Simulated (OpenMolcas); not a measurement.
**One shape, several levels: triplet GeSiH4F2**

Wanted: a comparison of 6 runs (UBHLYP/def2-SVP, UM06-2X/def2-SVP, UM06-L/def2-SVP, UPBE/def2-SVP, USVWN5/def2-SVP, ROMP2/def2-SVP) of triplet GeSiH4F2. 

The results are computed with OpenMolcas 26.06.

**1. Starting point**

GeSiH4F2: 8 atoms, total charge 0, spin state triplet. SMILES of the parent species: `F[SiH](F)[GeH3]`. The coordinates come from a PBE0-D4/def2-TZVP relaxation. That shape belongs to the parent species and isn't relaxed for this state.

Bond lengths: F1–Si2 1.592 Å, Si2–F3 1.592 Å, Si2–Ge4 2.377 Å, Si2–H5 1.481 Å, Ge4–H6 1.536 Å, Ge4–H7 1.534 Å, Ge4–H8 1.536 Å. Some angles: F1–Si2–F3 107.0°, F1–Si2–Ge4 109.5°, F3–Si2–Ge4 109.5°, F1–Si2–H5 107.4°, F3–Si2–H5 107.4°, Ge4–Si2–H5 115.8°, Si2–Ge4–H6 109.5°, Si2–Ge4–H7 110.3°, Si2–Ge4–H8 109.5°, H6–Ge4–H7 109.3°.

**2. A single-point energy at UBHLYP/def2-SVP (run 1)**

Input file test.input:

```
&GATEWAY
BasLib
$CurrDir
Coord
8
bohr
F      2.46004547    -2.68076548     2.26275806
Si     2.15409881    -0.23923933     0.53082407
F      3.74751588    -0.73019017    -1.97419688
Ge    -2.17601963     0.31067097    -0.53157996
H      3.35709846     1.89766297     1.88008852
H     -3.72276047     0.73623730     1.88745845
H     -3.17908626    -2.03447915    -1.91089106
H     -2.46703746     2.63219952    -2.24952998
Basis
def2-SVP
Group
NoSym
&SEWARD
GridInput
Grid=UltraFine
End of Grid
&SCF
UHF
Spin
3
KSDFT
HYB_GGA_XC_BHANDHLYP
Thresholds
1e-10 1e-07 1e-07 1e-05
PrOrbitals
0
```

The basis set def2-SVP is read from a file made from the Basis Set Exchange's data (not shown).

The run is started by

```bash
$ export MOLCAS_MEM=1860
$ pymolcas test.input > test.log
```

The log of the run:

```text
--- Start Module: gateway ---
[...]
--- Stop Module: gateway /rc=_RC_ALL_IS_WELL_ ---
--- Start Module: seward ---
[...]
      Basis functions           98
--- Stop Module: seward /rc=_RC_ALL_IS_WELL_ ---
[...]
--- Start Module: scf ---
[...]
       Convergence after  76 Iterations
[...]
::    Total KS-DFT energy                           -2567.8427284257
[...]
      Total spin, S                                     1.0019450145
[...]
      Total electronic charge=   68.000000
      Total            charge=   -0.000000
[...]
      Dipole Moment (debye):
      Origin of the operator (angstrom)=    0.0415   -0.1665   -0.0712
                   X= -1.6044E+00               Y=  1.3051E+00               Z=  1.1314E-01           Total=  2.0713E+00
      Quadrupole Moment (debye*angstrom):
[...]
--- Stop Module: scf /rc=_RC_ALL_IS_WELL_ ---
[...]
```

Run time: 3.5 min. Hardware: 1 thread of Intel Xeon Platinum 8259CL at 2.50GHz (Skylake/Cascade Lake), shared host; peak memory 0.55 GiB.

**3. A single-point energy at UM06-2X/def2-SVP (run 2)**

Input file calc.input:

```
&GATEWAY
BasLib=$CurrDir
Coord
8
angstrom
F        1.301800      -1.418600       1.197400
Si       1.139900      -0.126600       0.280900
F        1.983100      -0.386400      -1.044700
Ge      -1.151500       0.164400      -0.281300
H        1.776500       1.004200       0.994900
H       -1.970000       0.389600       0.998800
H       -1.682300      -1.076600      -1.011200
H       -1.305500       1.392900      -1.190400
Basis=def2-SVP
Group=NoSym
&SEWARD
GridInput
Grid=UltraFine
End of Grid
&SCF
UHF
Spin=3
KSDFT=M062X
Thresholds=1e-10 1e-07 1e-07 1e-05
PrOrbitals=1 2
```

The basis set def2-SVP is read from a file made from the Basis Set Exchange's data (not shown).

The run is started by

```bash
$ export MOLCAS_MEM=1860
$ pymolcas calc.input > calc.log
```

The log of the run:

```text
--- Start Module: gateway ---
[...]
--- Stop Module: gateway /rc=_RC_ALL_IS_WELL_ ---
--- Start Module: seward ---
[...]
      Basis functions           98
--- Stop Module: seward /rc=_RC_ALL_IS_WELL_ ---
[...]
--- Start Module: scf ---
[...]
       Convergence after  36 Iterations
[...]
::    Total KS-DFT energy                           -2567.8555906148
[...]
      Total spin, S                                     1.0012278996
[...]
      Total electronic charge=   68.000000
      Total            charge=   -0.000000
[...]
      Dipole Moment (debye):
      Origin of the operator (angstrom)=    0.0415   -0.1665   -0.0712
                   X= -1.3913E+00               Y=  1.2216E+00               Z=  1.3945E-01           Total=  1.8567E+00
      Quadrupole Moment (debye*angstrom):
[...]
--- Stop Module: scf /rc=_RC_ALL_IS_WELL_ ---
[...]
```

Run time: 2.6 min. Hardware: 1 thread of Intel Xeon Platinum 8259CL at 2.50GHz (Skylake/Cascade Lake), shared host; peak memory 0.55 GiB.

**4. A single-point energy at UM06-L/def2-SVP (run 3)**

Input file mol.xyz:

```xyz
8

F      1.301800    -1.418600     1.197400
Si     1.139900    -0.126600     0.280900
F      1.983100    -0.386400    -1.044700
Ge    -1.151500     0.164400    -0.281300
H      1.776500     1.004200     0.994900
H     -1.970000     0.389600     0.998800
H     -1.682300    -1.076600    -1.011200
H     -1.305500     1.392900    -1.190400
```

Input file calc.inp:

```
* F2GeH4Si Kohn-Sham DFT

&GATEWAY
 BasLib=$CurrDir
 Coord=mol.xyz
 Basis=def2-SVP
 Group=NoSym

&SEWARD
 GridInput
 Grid=UltraFine
 End of Grid

&SCF
 UHF
 Spin=3
 KSDFT=M06L
 Thresholds=1e-10 1e-07 1e-07 1e-05
 PrOrbitals=1 2
```

The basis set def2-SVP is read from a file made from the Basis Set Exchange's data (not shown).

The run is started by

```bash
$ export MOLCAS_MEM=1860
$ pymolcas calc.inp > calc.log
```

The log of the run:

```text
--- Start Module: gateway ---
[...]
--- Stop Module: gateway /rc=_RC_ALL_IS_WELL_ ---
--- Start Module: seward ---
[...]
      Basis functions           98
--- Stop Module: seward /rc=_RC_ALL_IS_WELL_ ---
[...]
--- Start Module: scf ---
[...]
       Convergence after  26 Iterations
[...]
::    Total KS-DFT energy                           -2567.8643738490
[...]
      Total spin, S                                     1.0011185818
[...]
      Total electronic charge=   68.000000
      Total            charge=   -0.000000
[...]
      Dipole Moment (debye):
      Origin of the operator (angstrom)=    0.0415   -0.1665   -0.0712
                   X= -1.3355E+00               Y=  1.1168E+00               Z=  1.0801E-01           Total=  1.7443E+00
      Quadrupole Moment (debye*angstrom):
[...]
--- Stop Module: scf /rc=_RC_ALL_IS_WELL_ ---
[...]
```

Wall time 1.9 min (1 thread of Intel Xeon Platinum 8259CL at 2.50GHz (Skylake/Cascade Lake), shared host); peak memory 0.55 GiB.

Runs 4 to 5 aren't shown in full; the table further down has their settings and results.

**5. A single-point energy at ROMP2/def2-SVP (run 6)**

Input file job.input:

```
* F2GeH4Si ROMP2
&GATEWAY
BasLib = $CurrDir
Coord
8
bohr
F      2.46004547    -2.68076548     2.26275806
Si     2.15409881    -0.23923933     0.53082407
F      3.74751588    -0.73019017    -1.97419688
Ge    -2.17601963     0.31067097    -0.53157996
H      3.35709846     1.89766297     1.88008852
H     -3.72276047     0.73623730     1.88745845
H     -3.17908626    -2.03447915    -1.91089106
H     -2.46703746     2.63219952    -2.24952998
Basis = def2-SVP
Group = NoSym
&SEWARD
&SCF
UHF
Spin = 3
Thresholds = 1e-10 1e-07 1e-07 1e-05
PrOrbitals = 1
&RASSCF
FileOrb = $Project.UnaOrb
Spin = 3
Nactel = 2 0 0
Inactive = 33
Ras2 = 2
OutOrbitals = Canonical
OrbListing = Nothing
&CASPT2
IPEA = 0.0
Frozen = 16
```

The basis set def2-SVP is read from a file made from the Basis Set Exchange's data (not shown).

The run is started by

```bash
$ export MOLCAS_MEM=1860
$ pymolcas job.input > job.log
```

The log of the run:

```text
--- Start Module: gateway ---
[...]
--- Stop Module: gateway /rc=_RC_ALL_IS_WELL_ ---
[...]
      Basis functions           98
[...]
       Convergence after 108 Iterations
[...]
::    Total SCF energy                              -2564.8542704561
[...]
      Total spin, S                                     1.0032435487
[...]
--- Start Module: rasscf ---
[...]
      Number of active orbitals                  2
[...]
      Spin quantum number                      1.0
[...]
      Active orbitals                            2
[...]
      Number of CSFs                             1
[...]
      Number of root(s) required                 1
[...]
      Convergence after 27 iterations
[...]
      printout of CI-coefficients larger than  0.05 for root  1
      energy=   -2564.851361
      conf/sym  11     Coeff  Weight
             1  uu   1.00000 1.00000
      Natural orbitals and occupation numbers for root  1
      sym 1:   1.000000   1.000000
      ************************************************************************************************************************
      *                                                    Final results                                                     *
[...]
::    RASSCF root number  1 Total energy:  -2564.85136079
[...]
      Total electronic charge=   68.000000
      Total            charge=   -0.000000
[...]
      Dipole Moment (debye):
      Origin of the operator (angstrom)=    0.0415   -0.1665   -0.0712
                   X= -2.0433E+00               Y=  1.3787E+00               Z=  1.7778E-02           Total=  2.4651E+00
      Quadrupole Moment (debye*angstrom):
[...]
--- Stop Module: rasscf /rc=_RC_ALL_IS_WELL_ ---
[...]
--- Start Module: caspt2 ---
[...]
 ###    WARNING: User changed nr of frozen orbitals.                         ###
 ###############################################################################
[...]
      E2 (Variational):          -0.7043295517
      Total energy:           -2565.5556903409
[...]
      Reference weight:           0.84024
[...]
::    CASPT2 Root  1     Total energy:  -2565.55569034
[...]
--- Stop Module: caspt2 /rc=_RC_ALL_IS_WELL_ ---
[...]
```

It took 91 s on 1 thread of Intel Xeon Platinum 8259CL at 2.50GHz (Skylake/Cascade Lake), shared host; peak memory 0.55 GiB.

**6. The series**

| run | level | integration grid | frozen core orbitals | energy (Eh) | dipole moment (D) | HOMO energy (eV) | ⟨S²⟩ | wall time |
| --- | --- | --- | --- | --- | --- | --- | --- | --- |
| 1 | UBHLYP/def2-SVP | UltraFine | – | -2567.842728 | 2.07 | -3.00 | 2.006 | 3.5 min |
| 2 | UM06-2X/def2-SVP | UltraFine | – | -2567.855591 | 1.86 | -3.19 | 2.004 | 2.6 min |
| 3 | UM06-L/def2-SVP | UltraFine | – | -2567.864374 | 1.74 | -1.53 | 2.003 | 1.9 min |
| 4 | UPBE/def2-SVP | UltraFine | – | -2567.296697 | 1.37 | -1.51 | 2.002 | 96 s |
| 5 | USVWN5/def2-SVP | UltraFine | – | -2562.358711 | 1.41 | -1.50 | 2.001 | 57 s |
| 6 | ROMP2/def2-SVP | – | 16 | -2565.555690 | – | – | – | 91 s |

**7. Results**

```
           quantity           value
run 6: total energy  -2565.55569 Eh
```

In words: Over runs 1, 2, 3, 4, 5 the dipole moment (its size) runs from 1.37 D (UPBE/def2-SVP) to 2.07 D (UBHLYP/def2-SVP). Totals of different functionals can't be ranked against each other. All runs together took 12 min, the longest 3.5 min.
